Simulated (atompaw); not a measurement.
**Francium: generating and testing a PAW (atompaw) potential**

Aim: build the potential from the settings below, then test how well it stands in for the atom: scattering, ghost states and the plane-wave cutoff that it needs.

Method: atompaw 4.2.0.5, PBEsol, scalar-relativistic.

### 1 The atom and the settings

The settings as typed:

```json
{"element": "francium (Fr, Z = 87)", "type": "PAW", "frozen core": "[Xe] 4f14 5d10", "valence charge": "9", "reference configuration": "6s2 6p6 7s1 7p0", "partial waves": "6s (bound): rc 3.00 bohr; 7s (bound): rc 3.00 bohr; 6p (bound): rc 3.00 bohr; 7p (bound, empty): rc 3.00 bohr; 6d channel at 0.45 Ry: rc 3.00 bohr; 6d channel at 1.1 Ry: rc 3.00 bohr", "local potential": "bessel scheme, radius 2.70 bohr", "core correction": "smooth core density matched at 1.95 bohr", "augmentation charge": "sinc compensation charge, radius 2.25 bohr; PAW radius 3.00 bohr; waves and projectors: custom polynom2 7 10 vanderbiltortho"}
```

The nodes and maxima of the atom's own shells, from an earlier all-electron run, set the scale for the radii.

All-electron outer shells of the reference configuration (PBEsol, scalar-relativistic, ld1.x):

```json
{"shell": "5d", "level (eV)": "-57.61", "outermost node (bohr)": "0.47", "outermost maximum (bohr)": "0.90"}
{"shell": "6s", "level (eV)": "-28.53", "outermost node (bohr)": "0.88", "outermost maximum (bohr)": "1.58"}
{"shell": "6p", "level (eV)": "-12.24", "outermost node (bohr)": "1.01", "outermost maximum (bohr)": "1.93"}
{"shell": "7s", "level (eV)": "-2.17", "outermost node (bohr)": "2.12", "outermost maximum (bohr)": "4.58"}
{"shell": "7p", "level (eV)": "-0.58", "outermost node (bohr)": "2.81", "outermost maximum (bohr)": "6.92"}
{"shell": "6d", "level (eV)": "-0.21", "outermost node (bohr)": "1.29", "outermost maximum (bohr)": "4.75"}
```

### 2 Generating the potential

Contents of Fr.input:

```
Fr 87
GGA-PBESOL scalarrelativistic loggrid 2001 logderivrange -4 5 226
7 7 5 4 0 0
7 0 1
7 1 0
0 0 0
c
c
c
c
c
v
v
c
c
c
c
v
v
c
c
c
c
2
3.00 2.25 2.70 1.95
n
n
y
0.45
y
1.1
n
custom polynom2 7 10 vanderbiltortho sinc
bessel
3.00
3.00
3.00
3.00
3.00
3.00
PWSCFOUT
UPFDX 0.0125d0 UPFXMIN -7.d0 UPFZMESH 87.d0
END
```

The run is started by

```sh
$ atompaw < Fr.input > Fr.log
```

The output, the file Fr (summary file):

```text
 Completed calculations for Fr (AE)

 Exchange-correlation type: GGA, Perdew-Burke-Ernzerhof modified (PBEsol)

 Radial integration grid is logarithmic 
 r0 =   7.9439872E-05 h =   6.9112689E-03   n =      2001 rmax =   8.0000000E+01

 Scalar relativistic calculation

 AEatom converged in  43 iterations
   nz     =  87.00
   delta  =       5.631309743722E-14

 All Electron Orbital energies:         
  n  l      occupancy      energy
  1  0      2.0000000E+00 -7.4517864E+03
  2  0      2.0000000E+00 -1.3632264E+03
  3  0      2.0000000E+00 -3.3625420E+02
  4  0      2.0000000E+00 -8.1325029E+01
  5  0      2.0000000E+00 -1.6301257E+01
  6  0      2.0000000E+00 -2.0971302E+00
  7  0      1.0000000E+00 -1.5949086E-01
  2  1      6.0000000E+00 -1.1519427E+03
  3  1      6.0000000E+00 -2.7674024E+02
  4  1      6.0000000E+00 -6.1854053E+01
  5  1      6.0000000E+00 -1.0547331E+01
  6  1      6.0000000E+00 -8.9994157E-01
  7  1      0.0000000E+00 -4.2678021E-02
  3  2      1.0000000E+01 -2.2075850E+02
  4  2      1.0000000E+01 -4.0805004E+01
  5  2      1.0000000E+01 -4.2346177E+00
  4  3      1.4000000E+01 -1.7950087E+01

 Total energy
   Total                    :   -48504.84343720087782

 ---
 Completed calculations for Fr (SC)

 Exchange-correlation type: GGA, Perdew-Burke-Ernzerhof modified (PBEsol)

 Radial integration grid is logarithmic 
 r0 =   7.9439872E-05 h =   6.9112689E-03   n =      2001 rmax =   8.0000000E+01

 Scalar relativistic calculation

 SCatom converged in   6 iterations
   nz     =  87.00
   delta  =       7.635404257269E-15

 Valence Electron Orbital energies:         
  n  l      occupancy      energy
   6  0      2.0000000E+00 -2.0971302E+00
   7  0      1.0000000E+00 -1.5949087E-01
   6  1      6.0000000E+00 -8.9994157E-01
   7  1      0.0000000E+00 -4.2678022E-02

 Total energy
   Total                    :   -48504.84343721034384
   Valence                  :     -873.10200515088854

 PAW parameters: 
       lmax =            2
         rc =    3.0016088881595420     
        irc =         1526
   rc_shape =    2.2609334223595345     
    rc_vloc =    2.7060134947667627     
    rc_core =    1.9554798521318308     
   Vloc: truncated form - Vps(r)=A.sin(qr)/r for r<rc
   Projector type: improved polynomial pseudization + Vanderbilt ortho.
   Sinc^2 compensation charge shape zeroed at   2.2609E+00

 Number of basis functions     6
 No.   n  nodes  l      Energy         Cp coeff         Occ
  1    6    5    0   -0.2097130E+01  0.6710950E+01  0.2000000E+01
  2    7    6    0   -0.1594909E+00 -0.4748344E+02  0.1000000E+01
  3    6    4    1   -0.8999416E+00 -0.1507705E+02  0.6000000E+01
  4    7    5    1   -0.4267802E-01 -0.7209257E+03  0.0000000E+00
  5  999    3    2    0.4500000E+00 -0.8197516E+01  0.0000000E+00
  6  999    4    2    0.1100000E+01 -0.9816808E+00  0.0000000E+00

 Eigenvalues of overlap operator (in the basis of projectors):
    1        2.98456475E-01
    2        1.96168972E+00
    3        2.08311403E+00
    4        5.45166765E+02
    5        1.44296598E+03
    6        1.56656560E+04

 Orbital leakage outside PAW augmentation regions
   orb  is_core?  %out_of_sphere
   1 0    T           0.00
   2 0    T           0.00
   3 0    T          -0.00
   4 0    T           0.00
   5 0    T           0.00
   6 0    F           3.21
   7 0    F          93.32
   2 1    T           0.00
   3 1    T          -0.00
   4 1    T          -0.00
   5 1    T           0.00
   6 1    F          16.19
   7 1    F          97.86
   3 2    T           0.00
   4 2    T           0.00
   5 2    T           0.03
   4 3    T           0.00

 Summary of PAW energies
   Total valence energy     :   -873.10204548093543
   Smooth energy            :     11.88096271387134
   One center               :   -884.98300819480676
   Smooth kinetic           :      4.28199293667390
   Vloc energy              :      2.22458275550077
   Smooth exch-corr         :     -6.19103396619271
   One-center xc            :   -837.24763151057755
```

Wall time 54 s (1 thread, shared host).

All-electron and pseudo partial waves u(r) = r·R(r), from the program's wave files:

```tsv
r (bohr)	7p AE	7p PS
0.115	-0.0380	0.0003
0.231	0.0366	0.0014
0.346	0.0421	0.0031
0.462	-0.0205	0.0055
0.577	-0.0697	0.0085
0.692	-0.0815	0.0122
0.808	-0.0619	0.0166
0.923	-0.0253	0.0216
1.038	0.0168	0.0272
1.154	0.0570	0.0332
1.269	0.0905	0.0396
1.385	0.1161	0.0462
1.500	0.1332	0.0527
1.615	0.1425	0.0588
1.731	0.1450	0.0642
1.846	0.1416	0.0685
1.962	0.1333	0.0711
2.077	0.1212	0.0715
2.192	0.1061	0.0691
2.308	0.0885	0.0635
2.423	0.0694	0.0543
2.538	0.0492	0.0414
2.654	0.0281	0.0250
2.769	0.0068	0.0060
2.885	-0.0148	-0.0149
3.000	-0.0360	-0.0360
```

### 3 Scattering by logarithmic derivatives

Taken from the files of the generation run. The phase is arctan(r·u′/u) with u = r·R, unwrapped, with energies in Ry. A pole is an energy at which the radial function vanishes at the test radius. The pseudo phase is shifted by a multiple of π to meet the all-electron one at the reference energy. Levels narrower than the energy grid can be missing from the poles. The last column is the largest difference on the grid between −1 and +1 Ry.

| channel | radius (bohr) | reference (Ry) | poles AE | poles PS | window around the reference with phases within 0.05 rad (Ry) | largest difference near zero (rad) |
| --- | --- | --- | --- | --- | --- | --- |
| s | 3.00 | -0.16 | -1.89, 3.95 | -1.89, 3.21 | below 3.0 | 0.021 |
| p | 3.00 | -0.04 | -0.31 | -0.31 | below 2.3 | 0.000 |
| d | 3.00 | 0.45 | 1.87 | 1.87 | the whole range | 0.000 |

Phases (rad) along the scan:

```tsv
E (Ry)	s AE	s PS	d AE	d PS
-4.00	1.367	1.366	1.406	1.399
-3.52	1.339	1.338	1.389	1.387
-3.04	1.287	1.287	1.372	1.371
-2.56	1.114	1.113	1.352	1.351
-2.08	-1.338	-1.338	1.325	1.324
-1.60	-1.683	-1.683	1.285	1.284
-1.12	-1.772	-1.773	1.220	1.220
-0.64	-1.850	-1.850	1.092	1.092
-0.16	-1.959	-1.959	0.731	0.731
0.32	-2.178	-2.179	-0.502	-0.502
0.80	-2.810	-2.832	-1.244	-1.244
1.28	-3.904	-3.950	-1.454	-1.454
1.76	-4.348	-4.384	-1.554	-1.554
2.24	-4.514	-4.549	-1.620	-1.620
2.72	-4.600	-4.641	-1.679	-1.678
3.20	-4.654	-4.710	-1.744	-1.744
3.68	-4.693	-4.783	-1.841	-1.841
4.16	-4.726	-4.912	-2.042	-2.040
4.64	-4.755	-5.630	-2.716	-2.710
```

### 4 Cutoff and ghost test in a Bessel basis

This step uses the generator's waves and projectors in a separate script. Basis: spherical Bessel functions vanishing at 20 bohr, q² up to the cutoff; potential fixed at the reference.

All-electron valence levels (Ry): 6s -2.0971, 7s -0.1595, 6p -0.8999, 7p -0.0427. The lowest levels of each channel (Ry) by cutoff; the last column sums, over occupied levels, occupation times the distance from the level at 400 Ry. A positive value at high cutoff is not a bound level.

```tsv
cutoff (Ry)	s #1	s #2	p #1	p #2	d #1	f #1	Σ f·Δε (mRy)
8	-2.0927	-0.1588	-0.8895	-0.0410	-0.0132	0.0804	72.4
10	-2.0931	-0.1588	-0.8954	-0.0414	-0.0139	0.0804	36.2
12	-2.0949	-0.1591	-0.8957	-0.0415	-0.0140	0.0804	30.0
18	-2.0964	-0.1594	-0.8989	-0.0417	-0.0141	0.0804	7.8
21	-2.0966	-0.1594	-0.8992	-0.0417	-0.0142	0.0804	5.8
25	-2.0969	-0.1594	-0.8994	-0.0417	-0.0142	0.0804	3.9
30	-2.0970	-0.1595	-0.8997	-0.0417	-0.0142	0.0804	1.7
40	-2.0971	-0.1595	-0.8998	-0.0417	-0.0142	0.0804	0.9
45	-2.0971	-0.1595	-0.8999	-0.0417	-0.0142	0.0804	0.5
50	-2.0971	-0.1595	-0.8999	-0.0417	-0.0142	0.0804	0.4
400	-2.0971	-0.1595	-0.8999	-0.0417	-0.0142	0.0804	0.0
```

The sum stays within 10 mRy from 18 Ry and within 1 mRy from 40 Ry. The sum leaves out empty levels, which can need more. Ghost test: no level below the all-electron spectrum of its channel (s, p, d, f tested).

### 5 Outcome

```
                                                quantity                              value
               cutoffs for 10 and 1 mRy, occupied levels                    18 Ry and 40 Ry
                                            bound ghosts                         none found
largest phase difference near zero energy, channels read                          0.021 rad
         lowest eigenvalue of the overlap (Bessel basis)                          0.727 (s)
        share of valence orbitals outside the PAW sphere  6s 3 %, 7s 93 %, 6p 16 %, 7p 98 %
                                                UPF file                            written
```

In words: By its cutoff, 18 Ry for the looser tolerance, it is soft on the atom at that tolerance. The slowest occupied level is 6p: taken alone it needs 21 Ry to come within 1 mRy, against 15 Ry for 6s. No bound ghost shows below the valence levels. Near zero energy the phases of the channels with partial waves agree within 0.021 rad.
